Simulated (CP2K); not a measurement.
**A workflow on BH2SF3 (SMILES F[B-](F)(F)[SH2+])**

Wanted: a geometry optimisation (PM6), then molecular dynamics (PM6) of BH2SF3. 

The results are computed with CP2K 2026.2.

3 further runs of the same task are left out: 2 that didn't finish, 1 set aside as unsound or not needed.

## 1. The molecule

The species is BH2SF3 (7 atoms), meant as a singlet with charge 0. SMILES: `F[B-](F)(F)[SH2+]`. The coordinates come from a GFN2-xTB relaxation. The run starts from this shape.

Bond lengths: F1–B2 1.319 Å, B2–F3 1.328 Å, B2–F4 1.320 Å, S5–H6 1.332 Å, S5–H7 1.333 Å. Angles: F1–B2–F3 117.4°, F1–B2–F4 118.6°, F3–B2–F4 117.3°, H6–S5–H7 92.5°.

## 2. A structure relaxation at PM6 (run 1)

The input, molecule.xyz:

```xyz
7

F      0.511820    -0.999960     1.504040
B      0.235390    -0.937790     0.215400
F     -1.028700    -1.119730    -0.147980
F      1.169750    -1.285890    -0.649440
S      0.279510     1.424180    -0.094170
H     -0.909660     1.589270     0.482710
H     -0.258110     1.329920    -1.310560
```

The input, gas.inp:

```
&GLOBAL
 PROJECT gas
 RUN_TYPE GEO_OPT
 PRINT_LEVEL LOW
&END GLOBAL

&MOTION
 &GEO_OPT
  OPTIMIZER BFGS
  MAX_ITER 100
  MAX_FORCE 4.5E-04
  RMS_FORCE 3.0E-04
 &END GEO_OPT
 &PRINT
  &TRAJECTORY
   &EACH
    GEO_OPT 1
   &END EACH
  &END TRAJECTORY
  &FORCES ON
   &EACH
    GEO_OPT 1
   &END EACH
  &END FORCES
  &RESTART OFF
  &END RESTART
  &RESTART_HISTORY OFF
  &END RESTART_HISTORY
 &END PRINT
&END MOTION

&FORCE_EVAL
 METHOD QUICKSTEP
 &DFT
  &QS
   METHOD PM6
   EPS_DEFAULT 1.0E-10
   &SE
    &COULOMB
     CUTOFF [angstrom] 50
     RC_RANGE [angstrom] 0
    &END COULOMB
    &EXCHANGE
     CUTOFF [angstrom] 50
     RC_RANGE [angstrom] 0
    &END EXCHANGE
   &END SE
  &END QS
  &POISSON
   PERIODIC NONE
   POISSON_SOLVER ANALYTIC
  &END POISSON
  &SCF
   SCF_GUESS ATOMIC
   EPS_SCF 1.0E-06
   MAX_SCF 100
   ADDED_MOS 2
   &DIAGONALIZATION
    ALGORITHM STANDARD
   &END DIAGONALIZATION
   &MIXING
    METHOD DIRECT_P_MIXING
    ALPHA 0.4
   &END MIXING
  &END SCF
  &PRINT
   &MOMENTS
    PERIODIC F
    REFERENCE COM
    MAX_MOMENT 1
   &END MOMENTS
   &MULLIKEN OFF
   &END MULLIKEN
   &HIRSHFELD OFF
   &END HIRSHFELD
  &END PRINT
 &END DFT
 &SUBSYS
  &CELL
   ABC 10.2 10.9 10.8
   PERIODIC NONE
  &END CELL
  &TOPOLOGY
   COORD_FILE_NAME molecule.xyz
   COORD_FILE_FORMAT XYZ
   &CENTER_COORDINATES
   &END CENTER_COORDINATES
  &END TOPOLOGY
 &END SUBSYS
&END FORCE_EVAL
```

On the command line:

```
$ OMP_NUM_THREADS=1 cp2k.psmp -i gas.inp -o gas.out
```

The program printed:

```text
CP2K| version string:                                       CP2K version 2026.2
[...]
 GLOBAL| Method name                                                        CP2K
[...]
 GLOBAL| Run type                                                        GEO_OPT
[...]
                             - Atoms:                                          7
[...]
                             - Spherical basis functions:                     27
[...]
 Number of electrons:                                                         32
[...]
     1 P_Mix/Diag. 0.40E+00    0.0     0.84889494       -57.0636271256 -5.71E+01
[...]
  *** SCF run converged in    20 steps ***
[...]
 ENERGY| Total FORCE_EVAL ( QS ) energy [hartree]            -61.604071599872597
[...]
 OPT| Step number                                                              0
[...]
 OPT| Total energy [hartree]                                      -61.6040715999
[...]
 OPT| Step number                                                             10
[...]
 OPT| Total energy [hartree]                                      -61.6152668084
[...]
 OPT| Step number                                                             11
[...]
 OPT| Total energy [hartree]                                      -61.6152677190
[...]
 ***                    GEOMETRY OPTIMIZATION COMPLETED                      ***
[...]
    11 DIIS/Diag.  0.11E-06    0.0     0.00000062       -61.6152677190 -6.90E-12
  *** SCF run converged in    11 steps ***
  Core-core repulsion energy [eV]:                           2328.38983872313611
  Core Hamiltonian energy [eV]:                             -2797.91571157334738
  Two-electron integral energy [eV]:                        -2414.22165695437707
  Electronic energy [eV]:                                   -4005.02654005053591
  Total energy [eV]:                                        -1676.63670132739958
  Atomic reference energy [eV]:                              1663.98641262510932
  Heat of formation [kcal/mol]:                              -291.72261081962381
[...]
 SE_DIPOLE| Moment [Debye]          1.28665058      -4.55168420       1.09477979
 SE_DIPOLE| Derivative [a.u.]       0.00000000       0.00000000       0.00000000
 ENERGY| Total FORCE_EVAL ( QS ) energy [hartree]            -61.615267719044418
[...]
```

Wall time 0.8 s (1 thread of Arm Neoverse N1, shared host); peak memory 0.14 GiB.

Steps, from the record of the run:

| step | energy from the first frame kept (eV) | largest force (eV/Å) |
| --- | --- | --- |
| 1 | 0.0000 | 0.8047 |
| 2 | 0.4474 | 5.6946 |
| 3 | -0.0501 | 0.5445 |
| 4 | -0.0691 | 0.3468 |
| 5 | -0.0797 | 0.2276 |
| 6 | -0.0815 | 0.1007 |
| 7 | -0.0823 | 0.0552 |
| 8 | -0.0834 | 0.0371 |
| 9 | -0.0836 | 0.0255 |
| 10 | -0.0838 | 0.0138 |
| 11 | -0.0838 | 0.0107 |
| 12 | -0.0838 | 0.0107 |

After the run. Bond lengths: F1–B2 1.337 Å, B2–F3 1.340 Å, B2–F4 1.338 Å, B2–S5 2.040 Å, S5–H6 1.348 Å, S5–H7 1.348 Å. Angles: F1–B2–F3 115.0°, F1–B2–F4 116.4°, F1–B2–S5 102.0°, F3–B2–F4 115.0°, F3–B2–S5 103.3°, F4–B2–S5 102.0°, B2–S5–H6 105.3°, B2–S5–H7 105.2°, H6–S5–H7 96.4°.

## 3. A short trajectory at PM6 (NVE dynamics) (run 2)

The input, cp2k_ase.py:

```python
import numpy as np
from ase import Atoms
from ase.calculators.cp2k import CP2K
from ase import units
from ase.md.verlet import VelocityVerlet
from ase.md.velocitydistribution import MaxwellBoltzmannDistribution, Stationary, ZeroRotation

atoms = Atoms(['F', 'B', 'F', 'F', 'S', 'H', 'H'],
              positions=[(5.539747, 4.362724, 6.800900),
                         (5.251229, 4.465057, 5.499246),
                         (4.002530, 4.110109, 5.165077),
                         (6.200623, 4.064414, 4.646566),
                         (5.255390, 6.486005, 5.219868),
                         (4.140161, 6.931331, 5.833136),
                         (4.816647, 6.668534, 3.958027)])
atoms.set_cell([10.2, 10.9, 10.8])
atoms.center()
inp = """
&FORCE_EVAL
  METHOD QS
  &DFT
    &QS
      METHOD PM6
      EPS_DEFAULT 1.0E-10
      &SE
        &COULOMB
          CUTOFF [angstrom] 50
          RC_RANGE [angstrom] 0
        &END COULOMB
        &EXCHANGE
          CUTOFF [angstrom] 50
          RC_RANGE [angstrom] 0
        &END EXCHANGE
      &END SE
    &END QS
    &POISSON
      PERIODIC NONE
      POISSON_SOLVER ANALYTIC
    &END POISSON
    # SCF settings
    &SCF
      SCF_GUESS ATOMIC
      EPS_SCF 1.0E-06
      MAX_SCF 100
      ADDED_MOS 2
      &DIAGONALIZATION
        ALGORITHM STANDARD
      &END DIAGONALIZATION
      &MIXING
        METHOD DIRECT_P_MIXING
        ALPHA 0.4
      &END MIXING
    &END SCF
    &PRINT
      &MOMENTS
        PERIODIC F
        REFERENCE COM
        MAX_MOMENT 1
      &END MOMENTS
      &MULLIKEN OFF
      &END MULLIKEN
      &HIRSHFELD OFF
      &END HIRSHFELD
    &END PRINT
  &END DFT
  &SUBSYS
  &END SUBSYS
&END FORCE_EVAL
"""
calculator = CP2K(command="cp2k.psmp -s", label="job", inp=inp, basis_set=None, basis_set_file=None, potential_file=None, pseudo_potential=None, xc=None, cutoff=None, max_scf=None, charge=None, uks=False,
            force_eval_method=None, print_level="LOW", poisson_solver=None, stress_tensor=False)
atoms.calc = calculator
MaxwellBoltzmannDistribution(atoms, temperature_K=800, rng=np.random.default_rng(7237))
Stationary(atoms)
ZeroRotation(atoms)
dyn = VelocityVerlet(atoms, timestep=0.5 * units.fs, trajectory="md.traj")
def report():
    print(f"{dyn.nsteps:4d} {atoms.get_potential_energy():16.6f} {atoms.get_kinetic_energy():10.6f} {atoms.get_temperature():8.1f}")
dyn.attach(report)
print("step   Epot/eV   Ekin/eV   T/K")
dyn.run(80)
```

On the command line:

```
$ OMP_NUM_THREADS=1 python cp2k_ase.py
```

The program printed:

```text
cp2k_ase.py:73: DeprecationWarning: Use thermalize_momenta
  MaxwellBoltzmannDistribution(atoms, temperature_K=800, rng=np.random.default_rng(7237))
step   Epot/eV   Ekin/eV   T/K
   0     -1676.636701   1.029690   1138.0
   1     -1676.625813   1.018884   1126.1
   2     -1676.594292   0.987579   1091.5
   3     -1676.545517   0.939118   1037.9
   4     -1676.484419   0.878374    970.8
   5     -1676.416580   0.810866    896.2
   6     -1676.347256   0.741800    819.8
   7     -1676.280602   0.675310    746.3
   8     -1676.219338   0.614127    678.7
   9     -1676.164904   0.559726    618.6
  10     -1676.117946   0.512786    566.7
  11     -1676.078859   0.473729    523.6
  12     -1676.048169   0.443086    489.7
  13     -1676.026625   0.421595    465.9
  14     -1676.015047   0.410056    453.2
  15     -1676.014030   0.409045    452.1
  16     -1676.023637   0.418612    462.6
  17     -1676.043173   0.438054    484.1
  18     -1676.071062   0.465797    514.8
  19     -1676.104865   0.499408    551.9
  20     -1676.141398   0.535718    592.1
  21     -1676.176965   0.571049    631.1
  22     -1676.207682   0.601543    664.8
  23     -1676.229886   0.623565    689.2
  24     -1676.240602   0.634167    700.9
  25     -1676.237994   0.631538    698.0
  26     -1676.221724   0.615349    680.1
  27     -1676.193082   0.586877    648.6
  28     -1676.154792   0.548813    606.5
  29     -1676.110472   0.504727    557.8
  30     -1676.063862   0.458307    506.5
  31     -1676.018042   0.412602    456.0
  32     -1675.974942   0.369541    408.4
  33     -1675.935327   0.329919    364.6
  34     -1675.899252   0.293840    324.7
  35     -1675.866772   0.261398    288.9
  36     -1675.838576   0.233304    257.8
  37     -1675.816304   0.211189    233.4
  38     -1675.802429   0.197494    218.3
  39     -1675.799787   0.195013    215.5
  40     -1675.810925   0.206252    227.9
  41     -1675.837452   0.232789    257.3
  42     -1675.879543   0.274781    303.7
  43     -1675.935667   0.330697    365.5
  44     -1676.002565   0.397291    439.1
  45     -1676.075470   0.469824    519.2
  46     -1676.148522   0.542469    599.5
  47     -1676.215351   0.608903    673.0
  48     -1676.269788   0.663003    732.7
  49     -1676.306632   0.699616    773.2
  50     -1676.322394   0.715292    790.5
  51     -1676.315895   0.708870    783.4
  52     -1676.288560   0.681770    753.5
  53     -1676.244295   0.637861    705.0
  54     -1676.188889   0.582871    644.2
  55     -1676.129048   0.523433    578.5
  56     -1676.071298   0.466017    515.0
  57     -1676.021084   0.416038    459.8
  58     -1675.982281   0.377369    417.1
  59     -1675.957175   0.352318    389.4
  60     -1675.946765   0.341907    377.9
  61     -1675.951135   0.346238    382.7
  62     -1675.969718   0.364748    403.1
  63     -1676.001380   0.396299    438.0
  64     -1676.044393   0.439164    485.4
  65     -1676.096402   0.490988    542.6
  66     -1676.154442   0.548815    606.5
  67     -1676.215059   0.609205    673.3
  68     -1676.274488   0.668406    738.7
  69     -1676.328867   0.722568    798.6
  70     -1676.374455   0.767964    848.7
  71     -1676.407849   0.801202    885.5
  72     -1676.426221   0.819472    905.7
  73     -1676.427600   0.820819    907.2
  74     -1676.411175   0.804450    889.1
  75     -1676.377599   0.771034    852.1
  76     -1676.329191   0.722886    798.9
  77     -1676.269903   0.663937    733.8
  78     -1676.204958   0.599364    662.4
  79     -1676.140130   0.534880    591.1
  80     -1676.080794   0.475803    525.9
```

job.out:

```text
CP2K| version string:                                       CP2K version 2026.2
 CP2K| Input file name                                                   job.inp

 GLOBAL| Basis set file name                                           BASIS_SET
 GLOBAL| Potential file name                                           POTENTIAL
 GLOBAL| Coordinate file name                                      __STD_INPUT__
 GLOBAL| Method name                                                        CP2K
 GLOBAL| Project name                                                        job
 GLOBAL| Run type                                                   ENERGY_FORCE
 GLOBAL| FFT library                                                       FFTW3
 GLOBAL| Diagonalization library                                       ScaLAPACK
 GLOBAL| Global print level                                                  LOW
 GLOBAL| Total number of message passing processes                             1
 GLOBAL| Number of threads for this process                                    1
 GLOBAL| CPU model name                                                  UNKNOWN

 GENERATE|  Preliminary Number of Bonds generated:                             0
 GENERATE|  Achieved consistency in connectivity generation.

 *** WARNING in qs_kind_types.F:2264 :: Information provided in the input ***
 *** file regarding BASIS for KIND <F> will be ignored!                   ***

 *** WARNING in qs_kind_types.F:2264 :: Information provided in the input ***
 *** file regarding BASIS for KIND <B> will be ignored!                   ***

 *** WARNING in qs_kind_types.F:2264 :: Information provided in the input ***
 *** file regarding BASIS for KIND <S> will be ignored!                   ***

 *** WARNING in qs_kind_types.F:2264 :: Information provided in the input ***
 *** file regarding BASIS for KIND <H> will be ignored!                   ***

[... 86 lines left out ...]
  Heat of formation [kcal/mol]:                              -291.72261093163138
[... 19 lines left out ...]
  Step     Update method      Time    Convergence         Total energy    Change
[... 30 lines left out ...]
 SE_DIPOLE| Moment [a.u.]           0.54695535      -1.81340680       0.44100863
[... 39 lines left out ...]
  Total energy [eV]:                                        -1676.59429157005570
[... 7 lines left out ...]
 SE_DIPOLE| Derivative [a.u.]       0.00000000       0.00000000       0.00000000
[... 42 lines left out ...]
 SE_DIPOLE| Dipole type                                             non-periodic
[... 34 lines left out ...]
  *** SCF run converged in    14 steps ***
[... 13 lines left out ...]
 SE_DIPOLE| Moment [Debye]          1.70315048      -4.78378865       1.20761704
[... 44 lines left out ...]
  Heat of formation [kcal/mol]:                              -286.64649216635610
[... 19 lines left out ...]
  Step     Update method      Time    Convergence         Total energy    Change
[... 29 lines left out ...]
 SE_DIPOLE| Moment [a.u.]           0.74827325      -1.92865623       0.49821228
[... 39 lines left out ...]
  Total energy [eV]:                                        -1676.28060212362743
[... 7 lines left out ...]
 SE_DIPOLE| Derivative [a.u.]       0.00000000       0.00000000       0.00000000
[... 1 line left out ...]
 ENERGY| Total FORCE_EVAL ( QS ) energy [hartree]            -61.602181313529741

 Extrapolation method: ASPC

 Number of electrons:                                                         32
 Number of occupied orbitals:                                                 16
 Number of molecular orbitals:                                                18

 Number of orbital functions:                                                 27
 Number of independent orbital functions:                                     27

 SCF WAVEFUNCTION OPTIMIZATION

  Step     Update method      Time    Convergence         Total energy    Change
  ------------------------------------------------------------------------------
     1 P_Mix/Diag. 0.40E+00    0.0     0.00158651       -61.5999169809 -6.16E+01
     2 P_Mix/Diag. 0.40E+00    0.0     0.00142056       -61.5999194982 -2.52E-06
     3 DIIS/Diag.  0.18E-03    0.0     0.00323475       -61.5999215876 -2.09E-06
     4 DIIS/Diag.  0.28E-03    0.0     0.00072889       -61.5999286225 -7.03E-06
     5 DIIS/Diag.  0.34E-03    0.0     0.00041455       -61.5999280246  5.98E-07
     6 DIIS/Diag.  0.31E-03    0.0     0.00363109       -61.5999283801 -3.56E-07
     7 DIIS/Diag.  0.17E-04    0.0     0.00010806       -61.5999298936 -1.51E-06
     8 DIIS/Diag.  0.93E-05    0.0     0.00004306       -61.5999298989 -5.30E-09
     9 DIIS/Diag.  0.49E-05    0.0     0.00004066       -61.5999299000 -1.06E-09
    10 DIIS/Diag.  0.19E-05    0.0     0.00001053       -61.5999299005 -4.84E-10
    11 DIIS/Diag.  0.10E-05    0.0     0.00000481       -61.5999299005 -6.37E-11
    12 DIIS/Diag.  0.74E-06    0.0     0.00000319       -61.5999299005 -1.42E-11
    13 DIIS/Diag.  0.63E-06    0.0     0.00000107       -61.5999299005 -6.14E-12
    14 DIIS/Diag.  0.58E-06    0.0     0.00000160       -61.5999299006 -2.06E-12
    15 DIIS/Diag.  0.46E-06    0.0     0.00000134       -61.5999299006 -1.93E-12
    16 DIIS/Diag.  0.34E-06    0.0     0.00000166       -61.5999299006 -1.60E-12
    17 DIIS/Diag.  0.39E-06    0.0     0.00000049       -61.5999299006  5.61E-13

  *** SCF run converged in    17 steps ***

  Core-core repulsion energy [eV]:                           2316.59395537479077
  Core Hamiltonian energy [eV]:                             -2798.26235491110856
  Two-electron integral energy [eV]:                        -2389.10187704923692
  Electronic energy [eV]:                                   -3992.81329343572679

  Total energy [eV]:                                        -1676.21933806093625

  Atomic reference energy [eV]:                              1663.98641262510932
  Heat of formation [kcal/mol]:
```

It took 4.2 s on 1 thread of Arm Neoverse N1, shared host; peak memory 0.14 GiB.

The path in brief:

| step | potential energy change (eV) | largest force (eV/Å) | temperature (K) |
| --- | --- | --- | --- |
| 0 | 0.0000 | 0.0107 | 1138 |
| 4 | 0.1523 | 3.4575 | 971 |
| 8 | 0.4174 | 6.0588 | 679 |
| 12 | 0.5885 | 6.9127 | 490 |
| 16 | 0.6131 | 5.9202 | 463 |
| 20 | 0.4953 | 3.9343 | 592 |
| 24 | 0.3961 | 2.2583 | 701 |
| 28 | 0.4819 | 2.9482 | 607 |
| 32 | 0.6618 | 4.5228 | 408 |
| 36 | 0.7981 | 6.1056 | 258 |
| 40 | 0.8258 | 6.3399 | 228 |
| 44 | 0.6341 | 4.7071 | 439 |
| 48 | 0.3669 | 2.0477 | 733 |
| 52 | 0.3481 | 2.6868 | 753 |
| 56 | 0.5654 | 6.5833 | 515 |
| 60 | 0.6899 | 8.5263 | 378 |
| 64 | 0.5923 | 7.4143 | 485 |
| 68 | 0.3622 | 4.1712 | 739 |
| 72 | 0.2105 | 1.7755 | 906 |
| 76 | 0.3075 | 3.5614 | 799 |
| 80 | 0.5559 | 5.5241 | 526 |

## 4. Results

```
                                      quantity            value
           run 1, PM6: total energy at the end     -61.61527 Eh
                     run 1, PM6: dipole moment           4.86 D
                 run 1, PM6: heat of formation  -291.7 kcal/mol
run 2, PM6: potential energy of the last frame     -61.59484 Eh
```

**Reading.** The optimisation (run 1, PM6) took 11 steps. 
